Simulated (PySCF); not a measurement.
# C6H11O−: runs on many settings, part 2 of 2

PySCF 2.14.0. Atoms count from 0. Earlier steps stand in the parts before.

**6. Spin-spin couplings: PBE0/MINI**

Job settings and geometry (Å):

```
{"job": {"kind": "j", "xc": "PBE0", "basis": "MINI", "scf": {"aux": "def2-universal-jfit", "max_cycle": 85}}, "charge": -1, "multiplicity": 1}
C     -2.662825     0.085211    -0.362873
C     -1.322083    -0.455469     0.124418
C     -0.194061     0.563231     0.034775
C      1.081954    -0.011623     0.730528
O      0.954669    -0.333660     1.974985
C      1.952604    -0.803825    -0.265328
C      2.367071     0.598359     0.139221
H     -3.447735    -0.667882    -0.275168
H     -2.956870     0.955514     0.222524
H     -2.595755     0.387809    -1.408670
H     -1.049416    -1.338959    -0.459515
H     -1.391251    -0.759377     1.170757
H     -0.488476     1.472665     0.568803
H      0.006368     0.825697    -1.009074
H      2.559352    -1.617214     0.113719
H      1.626102    -0.952644    -1.290884
H      3.238331     0.681747     0.777237
H      2.313262     1.376737    -0.617107
```

Level: PBE0/MINI indirect spin-spin coupling, non-relativistic, gas phase.

The program printed:

```text
final grid: 137552 points
cycle   1  E = -307.4518268273  dE =  1.181e+00  |g| = 5.962e-01  |ddm| = 6.178e+00
cycle   2  E = -306.8189936694  dE =  6.328e-01  |g| = 1.708e+00  |ddm| = 4.196e+00
cycle   3  E = -307.6032944367  dE = -7.843e-01  |g| = 1.257e-01  |ddm| = 2.991e+00
cycle   4  E = -307.6084148668  dE = -5.120e-03  |g| = 4.807e-02  |ddm| = 2.977e-01
cycle   5  E = -307.6091839227  dE = -7.691e-04  |g| = 5.719e-03  |ddm| = 1.020e-01
cycle   6  E = -307.6091959443  dE = -1.202e-05  |g| = 1.289e-03  |ddm| = 1.249e-02
cycle   7  E = -307.6091964004  dE = -4.561e-07  |g| = 3.103e-04  |ddm| = 2.059e-03
cycle   8  E = -307.6091964288  dE = -2.842e-08  |g| = 1.059e-04  |ddm| = 5.213e-04
cycle   9  E = -307.6091964324  dE = -3.575e-09  |g| = 1.353e-05  |ddm| = 1.886e-04
cycle  10  E = -307.6091964325  dE = -5.571e-11  |g| = 3.714e-06  |ddm| = 2.895e-05
converged SCF energy = -307.6091964325

Indirect spin-spin couplings (Hz)
  i      j    bonds     total        FC       PSO       DSO        SD
  0 C    1 C    1     22.154    22.708    -0.741     0.187         -
  0 C    2 C    2     -1.876    -1.714    -0.176     0.014         -
  0 C    3 C    3      3.017     3.052    -0.002    -0.033         -
  0 C    6 C    4      0.282     0.319     0.011    -0.048         -
  0 C    7 H    1     69.746    68.785     0.150     0.811         -
  0 C    8 H    1     72.111    71.180     0.095     0.836         -
  0 C    9 H    1     71.897    70.956     0.106     0.836         -
  0 C   10 H    2     -3.256    -3.093    -0.020    -0.143         -
  0 C   11 H    2     -3.182    -3.021    -0.017    -0.144         -
  0 C   12 H    3      1.239     1.206    -0.028     0.060         -
  0 C   13 H    3      0.768     0.786    -0.026     0.008         -
  1 C    2 C    1     25.912    26.815    -1.143     0.240         -
  1 C    3 C    2     -0.894    -0.939    -0.032     0.077         -
  1 C    4 O    3     -0.387    -0.494     0.119    -0.012         -
  1 C    5 C    3      0.685     0.683    -0.006     0.007         -
  1 C    6 C    3      1.125     1.224    -0.042    -0.056         -
  1 C    7 H    2     -3.103    -2.957    -0.011    -0.134         -
  1 C    8 H    2     -3.474    -3.375     0.008    -0.107         -
  1 C    9 H    2     -3.590    -3.479    -0.001    -0.109         -
  1 C   10 H    1     73.736    72.520     0.075     1.141         -
  1 C   11 H    1     74.484    73.266     0.072     1.146         -
  1 C   12 H    2     -3.309    -3.210    -0.089    -0.009         -
  1 C   13 H    2     -3.350    -3.241    -0.089    -0.021         -
  1 C   14 H    4     -0.179    -0.078     0.049    -0.150         -
  1 C   16 H    4      0.476     0.716     0.066    -0.306         -
  2 C    3 C    1     25.143    25.403    -0.578     0.318         -
  2 C    4 O    2     -0.946    -1.607     0.664    -0.003         -
  2 C    5 C    2      3.450     3.560    -0.138     0.027         -
  2 C    6 C    2      4.344     4.440    -0.123     0.026         -
  2 C    7 H    3      2.920     3.273     0.002    -0.355         -
  2 C    8 H    3      0.930     0.916    -0.061     0.076         -
  2 C    9 H    3      0.653     0.639    -0.058     0.072         -
  2 C   10 H    2     -3.258    -3.187    -0.095     0.023         -
  2 C   11 H    2     -3.233    -3.249    -0.048     0.063         -
  2 C   12 H    1     73.996    72.745     0.011     1.240         -
  2 C   13 H    1     67.943    66.750    -0.078     1.271         -
  2 C   14 H    3      1.138     1.443     0.054    -0.359         -
  2 C   15 H    3      0.492     0.328    -0.018     0.182         -
  2 C   16 H    3      1.376     1.667     0.060    -0.351         -
  2 C   17 H    3      0.634     0.441     0.010     0.182         -
  3 C    4 O    1     49.449    42.219     7.425    -0.195         -
  3 C    5 C    1      9.404     9.640    -0.527     0.291         -
  3 C    6 C    1     10.292    10.540    -0.536     0.288         -
  3 C    7 H    4      0.244     0.375     0.055    -0.186         -
  3 C    8 H    4     -0.228    -0.169     0.041    -0.100         -
  3 C    9 H    4     -0.255    -0.186     0.055    -0.123         -
  3 C   10 H    3      0.744     0.505     0.009     0.230         -
  3 C   11 H    3      1.175     0.989    -0.092     0.279         -
  3 C   12 H    2     -3.272    -3.592     0.085     0.236         -
  3 C   13 H    2     -3.113    -3.351     0.060     0.178         -
  3 C   14 H    2     -1.685    -1.735     0.090    -0.040         -
  3 C   15 H    2     -1.997    -2.006     0.051    -0.042         -
  3 C   16 H    2     -1.750    -1.798     0.095    -0.046         -
  3 C   17 H    2     -2.055    -2.063     0.060    -0.052         -
  4 O    5 C    2     -0.477    -1.660     1.167     0.016         -
  4 O    6 C    2     -0.500    -1.711     1.194     0.017         -
  4 O   12 H    3      0.338     0.334     0.009    -0.005         -
  4 O   13 H    3      1.100     0.876    -0.025     0.249         -
  4 O   14 H    3      0.782     0.920    -0.149     0.011         -
  4 O   15 H    3      1.135     0.661     0.232     0.242         -
  4 O   16 H    3      0.810     0.935    -0.137     0.013         -
  4 O   17 H    3      1.135     0.642     0.250     0.243         -
  5 C    6 C    1     11.992    10.190     1.585     0.217         -
  5 C   10 H    4      0.244     0.030    -0.026     0.240         -
  5 C   12 H    3      3.331     3.682     0.027    -0.378         -
  5 C   13 H    3      0.155    -0.058     0.029     0.184         -
  5 C   14 H    1     83.955    82.803     0.012     1.141         -
  5 C   15 H    1     76.193    75.014     0.004     1.175         -
  5 C   16 H    2     -2.488    -2.654     0.370    -0.205         -
  5 C   17 H    2     -2.243    -2.404     0.367    -0.207         -
  6 C    7 H    5      0.244     0.416     0.049    -0.222         -
  6 C   10 H    4     -0.279    -0.099     0.006    -0.186         -
  6 C   11 H    4     -0.192     0.042     0.041    -0.275         -
  6 C   12 H    3      0.040     0.087     0.007    -0.054         -
  6 C   13 H    3      0.232     0.021     0.023     0.188         -
  6 C   14 H    2     -2.462    -2.627     0.371    -0.205         -
  6 C   15 H    2     -2.247    -2.410     0.364    -0.201         -
  6 C   16 H    1     83.807    82.659     0.021     1.127         -
  6 C   17 H    1     76.386    75.231     0.004     1.151         -
  7 H    8 H    2     -9.099    -7.647     0.687    -2.139         -
  7 H    9 H    2     -9.019    -7.577     0.689    -2.131         -
  7 H   10 H    3      0.899     1.171     0.026    -0.297         -
  7 H   11 H    3      0.884     1.167     0.028    -0.311         -
  7 H   12 H    4     -1.310    -0.284     0.283    -1.309         -
  7 H   13 H    4     -1.321    -0.297     0.271    -1.296         -
  7 H   14 H    6     -0.525    -0.004     0.151    -0.672         -
  7 H   15 H    6     -0.308     0.005     0.109    -0.422         -
  7 H   16 H    6     -0.644     0.044     0.203    -0.891         -
  7 H   17 H    6     -0.601    -0.038     0.180    -0.743         -
  8 H    9 H    2     -9.051    -7.664     0.654    -2.041         -
  8 H   10 H    3      6.047     8.054     0.538    -2.544         -
  8 H   11 H    3      1.376     1.606     0.026    -0.256         -
  8 H   12 H    4      0.867    -0.223    -0.362     1.452         -
  8 H   13 H    4     -0.505    -0.115     0.069    -0.458         -
  8 H   14 H    6     -0.700    -0.002     0.207    -0.905         -
  8 H   15 H    6     -0.483     0.007     0.167    -0.657         -
  8 H   16 H    6     -0.581    -0.011     0.169    -0.740         -
  8 H   17 H    6     -0.263     0.006     0.101    -0.371         -
  9 H   10 H    3      1.441     1.708     0.035    -0.301         -
  9 H   11 H    3      5.848     7.830     0.534    -2.515         -
  9 H   12 H    4     -0.342    -0.117     0.026    -0.251         -
  9 H   13 H    4      0.759    -0.123    -0.317     1.199         -
  9 H   14 H    6     -0.553    -0.002     0.159    -0.711         -
  9 H   15 H    6      0.176    -0.001    -0.033     0.211         -
  9 H   16 H    6     -0.617    -0.004     0.185    -0.798         -
 10 H   11 H    2     -9.110    -8.283     0.461    -1.288         -
 10 H   12 H    3      6.139     8.019     0.523    -2.403         -
 10 H   13 H    3      1.861     1.796    -0.071     0.136         -
 10 H   15 H    5      1.087    -0.110    -0.347     1.544         -
 10 H   16 H    5     -0.873    -0.005     0.263    -1.132         -
 10 H   17 H    5     -0.498    -0.005     0.150    -0.643         -
 11 H   12 H    3      1.284     1.299     0.013    -0.028         -
 11 H   13 H    3      6.575     8.426     0.504    -2.355         -
 11 H   14 H    5     -0.454     0.001     0.091    -0.546         -
 11 H   15 H    5     -0.550    -0.030     0.129    -0.649         -
 11 H   16 H    5     -0.927    -0.067     0.227    -1.087         -
 11 H   17 H    5     -0.941    -0.086     0.261    -1.116         -
 12 H   13 H    2     -7.994    -7.322     0.507    -1.179         -
 12 H   14 H    4     -0.693     0.704     0.392    -1.788         -
 12 H   15 H    4     -1.144    -0.110     0.286    -1.320         -
 12 H   16 H    4     -0.935    -0.146     0.183    -0.972         -
 12 H   17 H    4      0.153     0.013    -0.080     0.220         -
 13 H   14 H    4     -1.141    -0.019     0.291    -1.413         -
 13 H   15 H    4      1.177    -0.266    -0.439     1.882         -
 13 H   16 H    4     -1.127    -0.021     0.284    -1.390         -
 13 H   17 H    4      1.102    -0.362    -0.430     1.895         -
 14 H   15 H    2     -6.784    -5.457     0.761    -2.088         -
 14 H   16 H    3      3.838     3.827    -0.002     0.012         -
 14 H   17 H    3      0.805     2.621     0.510    -2.325         -
 15 H   16 H    3      0.834     2.640     0.506    -2.312         -
 15 H   17 H    3      4.357     4.371    -0.008    -0.006         -
 16 H   17 H    2     -6.858    -5.490     0.773    -2.141         -
```

It took 5.5 s on 1 thread of Arm Neoverse V2, shared host; peak memory 0.61 GiB.

The run ended normally, but its values are not to be used for the molecule: the fitting basis def2-universal-jfit is not made for Coulomb and exchange fitting here; the basis MINI is minimal. Its HOMO lies at 1.46 eV, against 0.68 eV in step 2 (PBE0/pcSseg-1), a different level, so the two don't compare directly.

**7. Comparing the runs: NMR shifts**

Shifts (ppm) of some atoms, chosen among heavy atoms and hydrogens apart, means over like atoms, with basis size and wall time:

```csv
run,C2,C1,C0,C5,H12,H15,O4,functions,time
PBE0/pcSseg-1,57.1,24.9,20.1,17.4,1.04,-0.14,71.5,174,27 s
LC-wPBE/cc-pVDZ,54.1,23.3,19.0,18.1,0.90,-0.43,51.6,153,34 s
```

**8. Results**

This closing draws on all 2 parts.

| quantity | value |
| --- | --- |
| 13C shifts against TMS (PBE0/pcSseg-1, means over atoms taken as alike) | 66.4, 57.1, 24.9, 20.1, 17.4 ppm |
| 1H shifts against TMS (PBE0/pcSseg-1, means over atoms taken as alike) | 1.87, 1.04, 0.81, -0.14, -0.49 ppm |
| 17O shifts against H2O (PBE0/pcSseg-1) | 71.5 ppm |
| lowest singlet (PBE0/def2-SVPD) | 2.99 eV (415 nm), f = 0.005 |
| brightest single state of those computed | state 3, 3.61 eV, f = 0.037 |
| lowest triplet | 2.97 eV |
| range of the shift of O4 | 51.6 to 71.5 ppm |
| property runs in this session | 5, of which 1 failed and 1 gave unsound results |

What this shows: Single values in the summary come from the first sound run of each kind (PBE0/pcSseg-1; PBE0/def2-SVPD), which need not be the best level. At PBE0/pcSseg-1: The largest span, 160 ppm, is at O4, where the paramagnetic term is -137 ppm. The lowest singlet, at 2.99 eV, is HOMO→LUMO 0.96 and is weak; of the 6 states computed, the strongest absorption comes from state 3 at 3.61 eV. The lowest triplet lies 0.02 eV below the lowest singlet (triplets in Tamm-Dancoff, singlets in full TDDFT). The lowest singlet lies above −ε(HOMO); no detachment energy was computed, so the anion's states may not be bound. Across the 2 runs the shift of O4 moves most, between 51.6 (LC-wPBE/cc-pVDZ) and 71.5 ppm (PBE0/pcSseg-1). At PBE0/pcSseg-1 the HOMO lies above zero (+0.68 eV), as often for anions in the gas phase: self-interaction error lifts it, or the electron is held by the finite basis alone; counter-ions and solvent are missing.
